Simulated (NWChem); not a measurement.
# the pair NaNH2···P2H4: a chain of runs

Aim: the energy (singlet NaP2NH6, M06-2X-D3(0)/3-21G), then a single-point energy (singlet NaNH2, M06-2X-D3(0)/3-21G), then the energy (singlet P2H4, M06-2X-D3(0)/3-21G), then a single-point energy (singlet NaNH2, M06-2X-D3(0)/3-21G), then a single-point energy (singlet P2H4, M06-2X-D3(0)/3-21G) of H6NNaP2 and its partners. 

The results are computed with NWChem 7.3.0.

**1. The system as given**

NaP2NH6: 10 atoms, total charge 0, spin state singlet. The two molecules were placed rigidly side by side, at 0.9 times their contact distance; the pair isn't optimised.

Bond lengths: N1–Na2 2.077 Å, P5–P6 2.227 Å, N1–H3 1.014 Å, N1–H4 1.014 Å, P5–H7 1.422 Å, P5–H8 1.422 Å, P6–H9 1.422 Å, P6–H10 1.422 Å. Angles: Na2–N1–H3 126.9°, Na2–N1–H4 126.9°, P5–P6–H9 93.6°, P5–P6–H10 93.6°, P6–P5–H7 93.6°, P6–P5–H8 93.6°, H3–N1–H4 104.6°, H9–P6–H10 92.0°, H7–P5–H8 92.0°.

**2. A single-point energy at M06-2X-D3(0)/3-21G (run 1)**

h6nnap2.nw

```
start h6nnap2
memory 2200 mb

geometry units bohr noautosym nocenter noautoz
  N  -0.38263175  0.12732975 -0.11546227
  Na  3.06498460 -0.34907021  1.69697406
  H  -1.96225381 -0.93375147  0.11640713
  H  -0.72013683  1.15552973 -1.69791892
  P   8.10414718 -9.09166136  1.84422152
  P   5.33036938 -6.68137238 -0.20762421
  H   9.85860671 -9.09795415 -0.19118359
  H   9.32041271 -6.99718341  3.00821722
  H   3.56734939 -6.68781634  1.82025979
  H   4.12629258 -8.77592592 -1.38394093
end

basis spherical bse
  * library 3-21G
end

dft
  xc m06-2x
  disp vdw 3
  grid fine
  convergence energy 1e-08
  maxiter 100
  mulliken
  noprint "final vectors analysis"
end

task dft energy
```

Command:

```sh
$ nwchem h6nnap2.nw > h6nnap2.out
```

Output:

```text
[...]
          Wavefunction type:  closed shell.
          No. of atoms     :    10
          No. of electrons :    54
[...]
          Charge           :     0
          Spin multiplicity:     1
[...]
          AO basis - number of functions:    60
[...]
              XC Information
              --------------
                       M06-2X Method XC Functional
                     Hartree-Fock (Exact) Exchange  0.540
                        M06-2X Exchange Functional  1.000
                      M06-2X Correlation Potential  1.000
[...]
 d= 0,ls=0.0,diis     1   -898.2127211167 -1.09D+03  5.27D-02  7.99D-01     0.7
[...]
 d= 0,ls=0.0,diis    13   -898.3289351436 -2.90D-09  3.00D-06  1.04D-09     6.4
         Total DFT energy =     -898.328935143610
      One electron energy =    -1631.494030982827
           Coulomb energy =      609.137927434135
    Exchange-Corr. energy =      -69.827562019422
 Nuclear repulsion energy =      193.854863919939
    Dispersion correction =       -0.000133495435
[...]
      Total Density - Mulliken Population Analysis
     ---------------------------------------------
    Atom       Charge   Shell Charges
 -----------   ------   -------------------------------------------------------
    1 N    7     7.86   1.99  0.38  1.77  1.33  2.39
    2 Na  11    10.61   2.00  1.99  5.93  0.27  0.35 -0.02  0.09
    3 H    1     0.78   0.46  0.32
    4 H    1     0.78   0.46  0.32
    5 P   15    15.06   2.00  1.97  5.86  0.86  1.90  1.07  1.39
    6 P   15    15.07   2.00  1.97  5.86  0.85  1.92  1.07  1.40
    7 H    1     0.96   0.44  0.52
    8 H    1     0.97   0.44  0.53
    9 H    1     0.97   0.44  0.53
   10 H    1     0.94   0.44  0.50
[...]
```

Wall time 6.9 s (1 thread of AMD EPYC 9R45 (Zen 5), shared host); peak memory 0.13 GiB.

**3. NaNH2: the energy at M06-2X-D3(0)/3-21G (run 2)**

h2nna.nw

```
start h2nna
memory stack 880 mb heap 220 mb global 1100 mb

geometry noautosym nocenter noautoz
   N       -0.202480       0.067380      -0.061100
   Na       1.621920      -0.184720       0.898000
   H       -1.038380      -0.494120       0.061600
   H       -0.381080       0.611480      -0.898500
end

basis spherical bse
   N library 3-21G
   Na library 3-21G
   H library 3-21G
end

dft
   xc m06-2x
   disp vdw 3
   grid fine
   convergence energy 1e-08
   maxiter 100
   mulliken
   print low
end

task dft energy
```

Command:

```sh
$ nwchem h2nna.nw > h2nna.out
```

Output:

```text
[...]
 d= 0,ls=0.0,diis     1   -216.7357361917 -2.48D+02  9.93D-02  6.29D-01     0.2
[...]
 d= 0,ls=0.0,diis    12   -216.8254554010  5.15D-09  5.23D-06  4.10D-10     1.2
         Total DFT energy =     -216.825455401015
      One electron energy =     -365.631787208595
           Coulomb energy =      139.435251472898
    Exchange-Corr. energy =      -22.033363606464
 Nuclear repulsion energy =       31.404444124551
    Dispersion correction =       -0.000000183405
[...]
      Total Density - Mulliken Population Analysis
     ---------------------------------------------
    Atom       Charge   Shell Charges
 -----------   ------   -------------------------------------------------------
    1 N    7     7.86   1.99  0.38  1.77  1.33  2.40
    2 Na  11    10.58   2.00  1.99  5.94  0.26  0.34 -0.03  0.07
    3 H    1     0.78   0.46  0.32
    4 H    1     0.78   0.46  0.32
[...]
```

Run time: 1.7 s. Hardware: 1 thread of AMD EPYC 9R45 (Zen 5), shared host; peak memory 0.12 GiB.

**4. P2H4: a single-point energy at M06-2X-D3(0)/3-21G (run 3)**

sp.nw

```
start sp
title "H4P2 energy"
memory 2200 mb
charge 0

geometry units angstroms noautosym nocenter noautoz
P      4.288530    -4.811100     0.975920
P      2.820710    -3.535630    -0.109870
H      5.216950    -4.814430    -0.101170
H      4.932150    -3.702750     1.591880
H      1.887760    -3.539040     0.963240
H      2.183540    -4.644020    -0.732350
end

basis spherical bse
P library 3-21G
H library 3-21G
end

dft
xc m06-2x
disp vdw 3
grid fine
convergence energy 1e-08
maxiter 100
mulliken
print low
end

task dft energy
```

Command:

```sh
$ nwchem sp.nw > sp.out
```

Output:

```text
[...]
 d= 0,ls=0.0,diis     1   -681.4744193627 -7.70D+02  1.48D-02  1.52D-01     0.3
[...]
 d= 0,ls=0.0,diis     7   -681.4970766409 -9.62D-10  4.13D-07  1.08D-11     1.5
         Total DFT energy =     -681.497076640868
      One electron energy =    -1118.602713262284
           Coulomb energy =      396.286129452759
    Exchange-Corr. energy =      -47.799482414231
 Nuclear repulsion energy =       88.619007398941
    Dispersion correction =       -0.000017816053
[...]
      Total Density - Mulliken Population Analysis
     ---------------------------------------------
    Atom       Charge   Shell Charges
 -----------   ------   -------------------------------------------------------
    1 P   15    15.07   2.00  1.97  5.86  0.86  1.91  1.07  1.40
    2 P   15    15.07   2.00  1.97  5.86  0.86  1.91  1.07  1.40
    3 H    1     0.97   0.44  0.53
    4 H    1     0.97   0.44  0.53
    5 H    1     0.97   0.44  0.53
    6 H    1     0.97   0.44  0.53
[...]
```

Wall time 1.9 s (1 thread of AMD EPYC 9R45 (Zen 5), shared host); peak memory 0.12 GiB.

**5. NaNH2 among ghost functions: the energy at M06-2X-D3(0)/3-21G (with ghost functions) (run 4)**

run.nw

```
echo
start run
memory total 2200 mb

geometry units angstrom noautosym nocenter noautoz
  N    -0.202480    0.067380   -0.061100
  Na    1.621920   -0.184720    0.898000
  H    -1.038380   -0.494120    0.061600
  H    -0.381080    0.611480   -0.898500
  bqP      4.288530    -4.811100     0.975920
  bqP      2.820710    -3.535630    -0.109870
  bqH      5.216950    -4.814430    -0.101170
  bqH      4.932150    -3.702750     1.591880
  bqH      1.887760    -3.539040     0.963240
  bqH      2.183540    -4.644020    -0.732350
end

basis spherical bse
  N library 3-21G
  Na library 3-21G
  H library 3-21G
  bqP library P 3-21G
  bqH library H 3-21G
end

dft
  xc m06-2x
  disp vdw 3
  grid fine
  convergence energy 1e-08
  iterations 100
  mulliken
  print low
end

task dft
```

Command:

```sh
$ nwchem run.nw > run.out
```

Output:

```text
[...]
 d= 0,ls=0.0,diis     1   -216.7386395394 -2.48D+02  4.35D-02  6.27D-01     0.6
[...]
 d= 0,ls=0.0,diis    14   -216.8279907757 -1.00D-09  9.24D-08  9.27D-13     6.4
         Total DFT energy =     -216.827990775696
      One electron energy =     -365.613717715566
           Coulomb energy =      139.410893435739
    Exchange-Corr. energy =      -22.029610437015
 Nuclear repulsion energy =       31.404444124551
    Dispersion correction =       -0.000000183405
[...]
      Total Density - Mulliken Population Analysis
     ---------------------------------------------
    Atom       Charge   Shell Charges
 -----------   ------   -------------------------------------------------------
    1 N    7     7.86   1.99  0.38  1.77  1.33  2.39
    2 Na  11    10.60   2.00  1.99  5.93  0.26  0.34 -0.02  0.09
    3 H    1     0.78   0.46  0.32
    4 H    1     0.78   0.46  0.32
    5 X    0    -0.00   0.00  0.00 -0.00  0.00 -0.00 -0.00 -0.00
    6 X    0    -0.01   0.00  0.00 -0.00  0.00  0.00 -0.00 -0.01
    7 X    0    -0.00   0.00 -0.00
    8 X    0    -0.00   0.00 -0.00
    9 X    0    -0.00   0.00 -0.00
   10 X    0    -0.00   0.00 -0.00
[...]
```

Run time: 7.2 s. Hardware: 1 thread of AMD EPYC 9R45 (Zen 5), shared host; peak memory 0.13 GiB.

**6. P2H4 among ghost functions: a single-point energy at M06-2X-D3(0)/3-21G (with ghost functions) (run 5)**

test.nw

```
start test
memory stack 880 mb heap 220 mb global 1100 mb
geometry units angstroms noautosym nocenter noautoz
P      4.288530    -4.811100     0.975920
P      2.820710    -3.535630    -0.109870
H      5.216950    -4.814430    -0.101170
H      4.932150    -3.702750     1.591880
H      1.887760    -3.539040     0.963240
H      2.183540    -4.644020    -0.732350
bqN     -0.202480     0.067380    -0.061100
bqNa     1.621920    -0.184720     0.898000
bqH     -1.038380    -0.494120     0.061600
bqH     -0.381080     0.611480    -0.898500
end
basis spherical bse
P library 3-21G
H library 3-21G
bqN library N 3-21G
bqNa library Na 3-21G
bqH library H 3-21G
end
dft
xc m06-2x
mult 1
disp vdw 3
grid fine
convergence energy 1e-08
maxiter 100
mulliken
print low
end
task dft energy
```

Command:

```sh
$ nwchem test.nw > test.out
```

Output:

```text
[...]
 d= 0,ls=0.0,diis     1   -681.4757524277 -7.70D+02  8.44D-03  1.54D-01     0.6
[...]
 d= 0,ls=0.0,diis     7   -681.4985847969 -7.85D-09  1.98D-06  1.50D-09     3.3
         Total DFT energy =     -681.498584796930
      One electron energy =    -1118.557885898809
           Coulomb energy =      396.235397355601
    Exchange-Corr. energy =      -47.795085836610
 Nuclear repulsion energy =       88.619007398941
    Dispersion correction =       -0.000017816053
[...]
      Total Density - Mulliken Population Analysis
     ---------------------------------------------
    Atom       Charge   Shell Charges
 -----------   ------   -------------------------------------------------------
    1 P   15    15.07   2.00  1.97  5.86  0.86  1.91  1.07  1.40
    2 P   15    15.06   2.00  1.97  5.86  0.86  1.91  1.07  1.38
    3 H    1     0.97   0.44  0.53
    4 H    1     0.96   0.44  0.52
    5 H    1     0.96   0.44  0.52
    6 H    1     0.97   0.44  0.53
    7 X    0     0.00  -0.00 -0.00 -0.00  0.00  0.00
    8 X    0     0.02   0.00  0.00  0.00  0.00  0.00  0.00  0.01
    9 X    0    -0.00  -0.00 -0.00
   10 X    0    -0.00   0.00 -0.00
[...]
```

It took 3.9 s on 1 thread of AMD EPYC 9R45 (Zen 5), shared host; peak memory 0.13 GiB.

**7. Results**

| quantity | value |
| --- | --- |
| run 1, M06-2X-D3(0)/3-21G: total energy | -898.32894 Eh |
| run 1, M06-2X-D3(0)/3-21G: dipole moment | 5.04 D |
| run 1, M06-2X-D3(0)/3-21G: dispersion energy | -0.35 kJ/mol |
| NaNH2: total energy | -216.82546 Eh |
| NaNH2: dispersion energy | 0.00 kJ/mol |
| P2H4: total energy | -681.49708 Eh |
| P2H4: dispersion energy | -0.05 kJ/mol |
| NaNH2 among ghost functions: total energy | -216.82799 Eh |
| NaNH2 among ghost functions: dispersion energy | 0.00 kJ/mol |
| P2H4 among ghost functions: total energy | -681.49858 Eh |
| P2H4 among ghost functions: dispersion energy | -0.05 kJ/mol |
| interaction energy of the rigid parts NaNH2 and P2H4 (parts in their own basis; closest atoms 3.37 Å apart) | -0.174 eV |
| interaction energy of the rigid parts NaNH2 and P2H4 (parts in the whole basis, counterpoise; closest atoms 3.37 Å apart) | -0.064 eV |

What this shows: The interaction energy of the rigid parts NaNH2 and P2H4 (parts in their own basis; closest atoms 3.37 Å apart) is −0.17 eV (−4.0 kcal/mol): the parts attract. Without counterpoise this holds the superposition error of the basis. The interaction energy of the rigid parts NaNH2 and P2H4 (parts in the whole basis, counterpoise; closest atoms 3.37 Å apart) is −0.06 eV (−1.5 kcal/mol): the parts attract. The basis-set superposition error is 10.6 kJ/mol.
